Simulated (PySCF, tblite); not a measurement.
# C4H9BN2S: geometry, infrared bands and NMR shifts

What infrared bands and NMR shifts should C4H9BN2S (`CC(C)SB(N)C#N`) show?

The runs use tblite 0.8.0 and PySCF 2.14.0, with density-fitted response routines of our own; the level of theory stands in each step. All values are computed, except where a source is named. Atoms are numbered from 0 throughout.

**1. Starting geometry**

17 atoms, charge 0, multiplicity 1; geometry from: force field or distance geometry start.

Bonds of the start (Å): C0–C1 1.52, C1–C2 1.50, C1–S3 1.79, S3–B4 1.88, B4–N5 1.55, B4–C6 1.54, C6–N7 1.16, C0–H8 1.13, C0–H9 1.09, C0–H10 1.10, C1–H11 1.12, C2–H12 1.10, C2–H13 1.12, C2–H14 1.12, N5–H15 1.06, N5–H16 1.06.

**2. Geometry optimisation with GFN2-xTB**

Job settings and geometry (Å):

```
{"job": {"kind": "relax", "xc": "GFN2-xTB", "basis": "xTB"}, "charge": 0, "multiplicity": 1}
C     -1.576200     1.339900     0.290600
C     -1.111400     0.077400     0.992000
C     -1.546300    -1.121100     0.196600
S      0.643700     0.129800     1.327400
B      1.727900     0.057800    -0.203400
N      2.276200    -1.307600    -0.687900
C      2.699000     1.242400    -0.387500
N      3.427600     2.136800    -0.498900
H     -2.263700     1.875800     1.008300
H     -2.042200     1.138500    -0.679500
H     -0.723200     2.009400     0.095100
H     -1.654200     0.025000     1.969200
H     -0.926100    -2.006300     0.376400
H     -2.561900    -1.389900     0.579000
H     -1.699200    -0.865700    -0.879200
H      1.984200    -2.058900    -0.004800
H      3.338800    -1.271500    -0.643600
```

The run is started by

```bash
$ OMP_NUM_THREADS=1 python probes_run.py task.json out
```

This one command runs all jobs of the session in turn.

Log:

```text
step      E/eV     max force
  0    -637.03756    3.397
  1    -637.46002    3.283
  2    -637.17188    6.790
  3    -637.78876    1.271
  4    -637.86144    1.387
  5    -637.98058    1.416
  6    -638.06475    1.187
  7    -638.09671    0.427
  8    -638.12085    0.367
  9    -638.13873    0.356
 10    -638.15617    0.407
 11    -638.17307    0.370
 12    -638.19151    0.374
 13    -638.20938    0.354
 14    -638.22365    0.484
 15    -638.23551    0.314
 16    -638.24505    0.302
 17    -638.25218    0.184
 18    -638.25632    0.316
 19    -638.26211    0.211
 20    -638.26954    0.290
 21    -638.28227    0.370
 22    -638.29852    0.404
 23    -638.32226    0.511
 24    -638.34785    0.530
 25    -638.37485    0.742
 26    -638.39091    0.915
 27    -638.41455    0.427
 28    -638.42538    0.230
 29    -638.44089    0.363
 30    -638.45082    0.334
 31    -638.46431    0.372
 32    -638.47310    0.338
 33    -638.48219    0.303
 34    -638.49044    0.286
 35    -638.49548    0.217
 36    -638.49894    0.146
 37    -638.50155    0.127
 38    -638.50384    0.116
 39    -638.50505    0.079
 40    -638.50565    0.055
 41    -638.50617    0.057
 42    -638.50688    0.069
 43    -638.50756    0.064
 44    -638.50804    0.066
 45    -638.50839    0.056
 46    -638.50877    0.045
 47    -638.50923    0.054
 48    -638.50969    0.057
 49    -638.51002    0.039
 50    -638.51023    0.029
 51    -638.51040    0.026
 52    -638.51055    0.028
 53    -638.51069    0.029
 54    -638.51082    0.025
 55    -638.51098    0.032
 56    -638.51123    0.041
 57    -638.51171    0.057
 58    -638.51262    0.084
 59    -638.51415    0.124
 60    -638.51575    0.146
 61    -638.51777    0.135
 62    -638.51997    0.119
 63    -638.52233    0.151
 64    -638.52363    0.267
 65    -638.52827    0.212
 66    -638.53246    0.149
 67    -638.53506    0.590
 68    -638.54327    0.276
 69    -638.54871    0.152
 70    -638.55275    0.585
 71    -638.56126    0.221
 72    -638.56875    0.141
 73    -638.58160    0.580
 74    -638.59067    0.141
 75    -638.59691    0.135
 76    -638.59814    0.508
 77    -638.60753    0.167
 78    -638.61060    0.145
 79    -638.61784    0.300
 80    -638.62257    0.180
 81    -638.62774    0.168
 82    -638.63261    0.141
 83    -638.63605    0.153
 84    -638.63902    0.148
 85    -638.64213    0.106
 86    -638.64404    0.121
 87    -638.64526    0.083
 88    -638.64627    0.099
 89    -638.64733    0.068
 90    -638.64832    0.056
 91    -638.64884    0.065
 92    -638.64968    0.081
 93    -638.65084    0.089
 94    -638.65270    0.111
 95    -638.65524    0.148
 96    -638.65810    0.113
 97    -638.66075    0.161
 98    -638.66300    0.161
 99    -638.66611    0.157
100    -638.66970    0.154
101    -638.67424    0.114
102    -638.67724    0.195
103    -638.68260    0.168
104    -638.68783    0.244
105    -638.69681    0.213
106    -638.69810    0.439
107    -638.70741    0.206
108    -638.71361    0.187
109    -638.71756    0.482
110    -638.72476    0.303
111    -638.73006    0.326
112    -638.73780    0.319
113    -638.74114    0.315
114    -638.74771    0.190
115    -638.75005    0.163
116    -638.75284    0.144
117    -638.75606    0.127
118    -638.75827    0.139
119    -638.76181    0.225
120    -638.76465    0.200
121    -638.76812    0.199
122    -638.77253    0.276
123    -638.78073    0.460
124    -638.78938    0.267
125    -638.80067    0.185
126    -638.80749    0.271
127    -638.81378    0.192
128    -638.81798    0.712
129    -638.82296    0.169
130    -638.82761    0.198
131    -638.83309    0.114
132    -638.83808    0.164
133    -638.84287    0.123
134    -638.84557    0.111
135    -638.84717    0.078
136    -638.84852    0.069
137    -638.84973    0.076
138    -638.85047    0.084
139    -638.85083    0.066
140    -638.85130    0.047
141    -638.85175    0.055
142    -638.85226    0.113
143    -638.85303    0.082
144    -638.85409    0.084
145    -638.85526    0.145
146    -638.85645    0.218
147    -638.85780    0.289
148    -638.85955    0.282
149    -638.86185    0.236
150    -638.86455    0.167
151    -638.86776    0.143
152    -638.86861    0.397
153    -638.87469    0.270
154    -638.88051    0.242
155    -638.89066    0.563
156    -638.89855    0.645
157    -638.90558    0.253
158    -638.91234    0.902
159    -638.92108    0.709
160    -638.92938    0.306
161    -638.93493    0.446
162    -638.93829    0.380
163    -638.94038    0.334
164    -638.94308    0.245
165    -638.94531    0.334
166    -638.94873    0.256
167    -638.95302    0.228
168    -638.95697    0.139
169    -638.95976    0.154
170    -638.96169    0.123
171    -638.96314    0.118
172    -638.96424    0.130
173    -638.96465    0.162
174    -638.96503    0.145
175    -638.96554    0.085
176    -638.96614    0.082
177    -638.96680    0.055
178    -638.96779    0.060
179    -638.96892    0.111
180    -638.96994    0.143
181    -638.97085    0.119
182    -638.97156    0.120
183    -638.97227    0.108
184    -638.97306    0.094
185    -638.97388    0.074
186    -638.97487    0.077
187    -638.97591    0.078
188    -638.97680    0.091
189    -638.97745    0.088
190    -638.97801    0.091
191    -638.97855    0.073
192    -638.97912    0.067
193    -638.97962    0.044
194    -638.98003    0.044
195    -638.98028    0.025
196    -638.98041    0.014
197    -638.98046    0.013
198    -638.98049    0.011
199    -638.98051    0.015
200    -638.98052    0.015
201    -638.98053    0.014
202    -638.98056    0.016
203    -638.98059    0.015
204    -638.98062    0.019
205    -638.98064    0.021
206    -638.98065    0.017
207    -638.98066    0.009
```

Along the way: (not every step is listed) (the energy doesn't fall at every step)

```tsv
step	energy from step 0 (eV)	largest force (eV/Å)
0	0.0000	3.3973
1	-0.4225	3.2826
2	-0.1343	6.7901
3	-0.7512	1.2705
4	-0.8239	1.3867
5	-0.9430	1.4159
6	-1.0272	1.1873
7	-1.0592	0.4273
8	-1.0833	0.3674
27	-1.3770	0.4274
46	-1.4712	0.0447
65	-1.4907	0.2120
84	-1.6015	0.1481
103	-1.6450	0.1680
122	-1.7350	0.2761
141	-1.8142	0.0550
160	-1.8918	0.3061
179	-1.9314	0.1114
198	-1.9429	0.0112
202	-1.9430	0.0156
203	-1.9430	0.0149
204	-1.9431	0.0190
205	-1.9431	0.0209
206	-1.9431	0.0169
207	-1.9431	0.0087
```

Distances of close pairs at the start and the end, largest changes first:

```tsv
bond	before (Å)	after (Å)	change (Å)
B4–N5	1.549	1.390	-0.159
S3–B4	1.877	1.805	-0.072
C1–S3	1.788	1.850	+0.063
N5–H16	1.064	1.005	-0.059
N5–H15	1.057	1.006	-0.051
C0–H8	1.129	1.088	-0.041
C2–H13	1.118	1.089	-0.029
C2–H14	1.116	1.088	-0.029
```

The end geometry stands in the next job.

**3. Vibrational analysis with GFN2-xTB**

Job settings and geometry (Å):

```
{"job": {"kind": "ir", "xc": "GFN2-xTB", "basis": "xTB"}, "charge": 0, "multiplicity": 1}
C     -1.084163     1.424000     0.837043
C     -1.129651    -0.087997     0.975123
C     -1.695632    -0.777508    -0.254331
S      0.530645    -0.770801     1.423124
B      1.654906    -0.404406     0.059007
N      2.975507    -0.823431     0.174042
C      1.251167     0.338224    -1.214355
N      0.986644     0.894364    -2.184131
H     -0.645047     1.876087     1.723864
H     -2.095047     1.809482     0.716136
H     -0.499193     1.716851    -0.031849
H     -1.725798    -0.357633     1.851993
H     -1.671951    -1.858131    -0.130322
H     -2.728661    -0.468171    -0.403390
H     -1.128068    -0.514016    -1.143919
H      3.319446    -1.317937     0.979722
H      3.677898    -0.666948    -0.528112
```

Log:

```text
mode    cm-1     km/mol
  1      51.5      8.89
  2      99.4      0.01
  3     124.3      8.84
  4     157.7      2.16
  5     206.3      0.37
  6     221.2     11.70
  7     229.4      0.13
  8     248.6      1.19
  9     299.5      1.60
 10     344.2      0.23
 11     425.6      7.44
 12     474.8      0.00
 13     478.6      1.68
 14     542.5     59.48
 15     560.8      5.11
 16     592.1    154.25
 17     638.9      1.15
 18     796.0      6.33
 19     929.4      0.90
 20     949.5      1.54
 21     977.6      0.02
 22    1059.7    100.96
 23    1078.4     67.20
 24    1148.7      4.40
 25    1168.6     12.56
 26    1254.3     15.59
 27    1304.7      3.75
 28    1330.7    170.07
 29    1405.2     11.86
 30    1417.3      3.25
 31    1485.2      0.62
 32    1486.5      0.96
 33    1494.2      7.78
 34    1496.4      1.87
 35    1518.1    140.91
 36    2346.0     67.88
 37    2944.9     16.90
 38    3019.5      0.13
 39    3024.2     62.31
 40    3035.2     22.98
 41    3036.5     13.73
 42    3046.4      4.10
 43    3050.1     19.18
 44    3495.2     17.09
 45    3532.1      1.98
```

The strongest bands and the atoms that carry them (share of the mass-weighted mode):

```tsv
cm⁻¹	km/mol	atoms
542	59.5	H16 40 %, B4 26 %, C6 21 %
592	154.2	H15 75 %, N5 15 %
1060	101.0	B4 57 %
1078	67.2	H11 18 %, H13 13 %, H9 13 %, C1 10 %
1331	170.1	B4 63 %, N5 20 %
1518	140.9	H15 40 %, H16 40 %, N5 17 %
2346	67.9	C6 58 %, N7 41 %
3024	62.3	H13 47 %, H9 44 %
```

**4. Shielding tensors: PBE0/pcSseg-1**

Settings changed since step 3:

```diff
@@ -1,2 +1,2 @@
-{"job": {"kind": "ir", "xc": "GFN2-xTB", "basis": "xTB"}, "charge": 0, "multiplicity": 1}
+{"job": {"kind": "nmr", "xc": "PBE0", "basis": "pcSseg-1"}, "charge": 0, "multiplicity": 1}
 C     -1.084163     1.424000     0.837043
```

With the program's defaults for keys left out, this is: GIAO PBE0/pcSseg-1 NMR shielding, non-relativistic, gas phase.

Log:

```text
coarse grid: 14760 points
cycle   1  E = -689.8183894889  dE =  8.478e-01  |g| = 4.887e-01  |ddm| = 3.627e+00
cycle   2  E = -689.7617303736  dE =  5.666e-02  |g| = 7.287e-01  |ddm| = 8.256e-01
cycle   3  E = -689.8684377305  dE = -1.067e-01  |g| = 2.106e-01  |ddm| = 4.816e-01
cycle   4  E = -689.8778254113  dE = -9.388e-03  |g| = 5.052e-02  |ddm| = 1.493e-01
cycle   5  E = -689.8783158325  dE = -4.904e-04  |g| = 1.907e-02  |ddm| = 4.260e-02
cycle   6  E = -689.8783991639  dE = -8.333e-05  |g| = 3.561e-03  |ddm| = 1.611e-02
cycle   7  E = -689.8784017700  dE = -2.606e-06  |g| = 9.606e-04  |ddm| = 3.520e-03
final grid: 138120 points
cycle   8  E = -689.9232825200  dE = -4.431e-05  |g| = 1.063e-02  |ddm| = 3.327e-02
cycle   9  E = -689.9232607254  dE =  2.179e-05  |g| = 1.425e-02  |ddm| = 2.077e-02
cycle  10  E = -689.9233093971  dE = -4.867e-05  |g| = 1.777e-03  |ddm| = 1.265e-02
cycle  11  E = -689.9233100008  dE = -6.037e-07  |g| = 7.714e-04  |ddm| = 1.392e-03
cycle  12  E = -689.9233101257  dE = -1.249e-07  |g| = 1.764e-04  |ddm| = 5.720e-04
cycle  13  E = -689.9233101318  dE = -6.103e-09  |g| = 5.203e-05  |ddm| = 1.324e-04
cycle  14  E = -689.9233101324  dE = -6.464e-10  |g| = 1.516e-05  |ddm| = 6.176e-05
converged SCF energy = -689.9233101324

GIAO shielding tensors (ppm)
atom      isotropic    diamagn.    paramagn.     s11        s22        s33       span
  0 C      160.271     249.580     -89.310    138.964    157.967    183.881     44.918
  1 C      143.609     250.988    -107.379    123.132    143.585    164.111     40.978
  2 C      160.261     249.834     -89.573    138.742    158.083    183.957     45.214
  3 S      431.998    1060.038    -628.040    291.341    491.281    513.372    222.031
  4 B       72.835     193.826    -120.990     20.917     79.133    118.456     97.539
  5 N      160.101     314.037    -153.935     63.405    204.273    212.626    149.220
  6 C       56.961     263.013    -206.051    -68.513    -51.707    291.105    359.618
  7 N      -95.998     338.108    -434.106   -263.166   -253.359    228.529    491.695
  8 H       30.171      30.818      -0.647     25.920     28.190     36.402     10.481
  9 H       30.373      30.546      -0.173     25.793     27.506     37.821     12.028
 10 H       29.112      32.787      -3.674     24.236     29.628     33.473      9.237
 11 H       28.621      32.380      -3.759     24.666     26.413     34.785     10.118
 12 H       30.172      31.076      -0.905     25.902     28.226     36.387     10.486
 13 H       30.370      30.722      -0.351     25.796     27.489     37.826     12.029
 14 H       29.113      33.040      -3.927     24.256     29.629     33.453      9.197
 15 H       27.895      29.075      -1.179     22.192     26.487     35.007     12.815
 16 H       27.568      27.840      -0.272     22.406     24.602     35.696     13.290
```

Run time: 29 s. Hardware: 1 thread of Arm Neoverse V1, shared host; peak memory 0.89 GiB.

The references, computed at this level on geometries of the same kind, shield at (ppm): 1H TMS 31.72, 13C TMS 186.9, 15N NH3 267.7, 11B BF3·OEt2 100.1, 33S CS2 504. Their shielding less the atom's gives the shift. The references are single molecules in the gas phase, so shifts against H2O, NH3, PH3, H3PO4 or CFCl3 are not on the usual liquid scales and can be off by tens of ppm. Atoms listed in one row are averaged.

```tsv
atoms	environment	σ (ppm)	δ (ppm)	δ scaled to CDCl3
C6	nitrile carbon	57.0	130.0	124.9
C1	sp3 CH bonded to S	143.6	43.3	36.0
C0, C2	methyl carbon	160.3	26.7	24.1
H15, H16	hydrogen on a nitrogen bonded to B	27.73	3.99	–
H11	hydrogen on an sp3 CH bonded to S	28.62	3.10	3.02
H8, H9, H10, H12, H13, H14	hydrogen on a methyl carbon	29.89	1.83	1.83
S3	sulfur bonded to C, B	432	72	–
B4	boron bonded to C, N, S	72.8	27.2	–
N7	nitrile nitrogen	-96.0	363.7	–
N5	nitrogen bonded to B, 2 H	160.1	107.6	–
```

The scaled column applies a straight-line fit of computed shieldings to shifts measured in CDCl3, with any fitted terms for Cl, Br or S neighbours (root-mean-square error 0.16 ppm for H, 1.9 ppm for C).

Charges from the same density, by scheme (e):

```tsv
atoms	Mulliken	IAO	Hirshfeld	ESP fit
C0, C2	-0.21	-0.42	-0.12	-0.60
C1	-0.45	-0.15	-0.01	0.37
S3	-0.15	0.04	-0.04	-0.36
B4	0.45	0.05	0.14	0.34
N5	-0.43	-0.53	-0.23	-0.92
C6	-0.09	0.03	0.02	0.31
N7	-0.24	-0.21	-0.19	-0.45
```

Mayer bond orders: C0–C1 1.00, C1–C2 1.00, C1–S3 0.97, S3–B4 1.12, B4–N5 1.34, B4–C6 0.90, C6–N7 2.88.

**5. Outcome**

```
                                                               quantity                  value
                              strongest single infrared mode (GFN2-xTB)  1331 cm⁻¹, 170 km/mol
                                           zero-point energy (GFN2-xTB)          83.7 kcal/mol
13C shifts against TMS (PBE0/pcSseg-1, means over atoms taken as alike)  130.0, 43.3, 26.7 ppm
 1H shifts against TMS (PBE0/pcSseg-1, means over atoms taken as alike)   3.99, 3.10, 1.83 ppm
                                 33S shifts against CS2 (PBE0/pcSseg-1)                 72 ppm
                            11B shifts against BF3·OEt2 (PBE0/pcSseg-1)               27.2 ppm
                                 15N shifts against NH3 (PBE0/pcSseg-1)       363.7, 107.6 ppm
```

What this shows: Relaxing lowered the energy by 1.943 eV in 207 steps; the close pair that moved most is B4–N5, from 1.549 to 1.390 Å. No mode is imaginary among the 45: a minimum at this level. The strongest single mode, at 1331 cm⁻¹, moves mainly B4. Unscaled tight-binding wavenumbers are off by several per cent, some by more. Its intensities can rank the bands wrongly. At PBE0/pcSseg-1: The widest tensor belongs to N7: span 492 ppm, with a paramagnetic part of -434 ppm.
